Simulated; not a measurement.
# CH6AlNSeSi: vertical energies of changing the electron count in Python

The task is vertical energies of changing the electron count, for CH6AlNSeSi.

Program: an electronic-structure code through its Python package. Level of theory: r2SCAN0/def2-TZVP. These are calculated values, not measurements.

## 1. The system

Bond lengths: C1–Si2 1.830 Å, Si2–N3 1.757 Å, Si2–Al4 2.332 Å, Si2–Se5 2.256 Å, Al4–Se5 2.446 Å, C1–H6 1.155 Å, C1–H7 1.070 Å, C1–H8 1.125 Å, N3–H9 1.087 Å, N3–H10 1.075 Å, Al4–H11 1.645 Å. Angles (14 of 19 angles, heavy atoms first): C1–Si2–N3 114.9°, C1–Si2–Al4 123.2°, C1–Si2–Se5 116.3°, N3–Si2–Al4 115.5°, N3–Si2–Se5 112.4°, Al4–Si2–Se5 64.4°, Si2–Al4–Se5 56.3°, Si2–Se5–Al4 59.3°, Si2–C1–H6 109.9°, Si2–C1–H7 112.9°, Si2–C1–H8 108.1°, Si2–N3–H9 109.3°, Si2–N3–H10 108.5°, Si2–Al4–H11 133.1°.

The script holds or builds the structure itself.

## 2. The code

Input file ch6alnsesi.py:

```python
'''Vertical ionisation energy of CH6AlNSeSi.'''

import dft


def total_energy(molecule, charge=0, unpaired=0):
    calc = (
        molecule.calculation()
        .basis(gaussian='def2-TZVP')
        .functional('r2scan0')
    )
    if charge:
        calc = calc.charge(charge)
    if unpaired:
        calc = calc.spin('collinear', total=unpaired)
    return calc.run().report['free_energy_ev']

geometry_ang = [
    ('C', (-1.0779, 0.3277, 0.9805)),
    ('Si', (0.2514, 0.0915, -0.2554)),
    ('N', (1.8834, 0.2473, 0.3766)),
    ('Al', (0.0274, -1.2865, -2.1228)),
    ('Se', (-0.0144, 1.1569, -2.2258)),
    ('H', (-1.0123, 1.3897, 1.4308)),
    ('H', (-1.0569, -0.4054, 1.7599)),
    ('H', (-2.0634, 0.3334, 0.4369)),
    ('H', (1.977, 1.1959, 0.8981)),
    ('H', (2.014, -0.4711, 1.1659)),
    ('H', (-0.8629, -2.6364, -2.4241)),
]
molecule = dft.Crystal.molecule()
for symbol, xyz in geometry_ang:
    molecule = molecule.atom(symbol, xyz)

# delta-SCF style differences, no relaxation
parent = total_energy(molecule, 0, 0)
cation = total_energy(molecule, 1, 1)
print(f'E(N)   = {parent:.5f} eV')
print(f'E(N-1) = {cation:.5f} eV  (1 unpaired)')
print(f'vertical ionisation energy {cation - parent:.3f} eV')
```

## 3. The run

Started as:

```
> python ch6alnsesi.py
```

Standard output:

```text
E(N)   = -82447.81355 eV
E(N-1) = -82440.25224 eV  (1 unpaired)
vertical ionisation energy 7.561 eV
```

Wall time 1.8 min (1 thread of Arm Neoverse V1, shared host); peak memory 0.99 GiB.

## 4. The runs side by side

From the records of these 2 runs:

```csv
run,system,unpaired or total moment,energy (eV),<S²>,SCF cycles,CPU time (s)
1,CH6AlNSeSi,not set,-82447.8135,0.00,22,27
2,"CH6AlNSeSi, charge +1",1,-82440.2522,0.76,31,82
```

Totals carry meaning only in balanced differences at one level of theory.

## 5. Summary of results

```
                  quantity     value
vertical ionisation energy  7.561 eV
             runs compared         2
```

In words: The ionisation energy is a difference of two total energies at the neutral geometry. At this unrelaxed geometry removing an electron costs 7.56 eV. The geometry is a force-field or estimated start, not a minimum of this method, and the basis set is short of its limit. All parts are taken at fixed geometry, without zero-point energy. At an unrelaxed start these energies can be a whole eV from those at the minimum, and a small affinity can change sign.
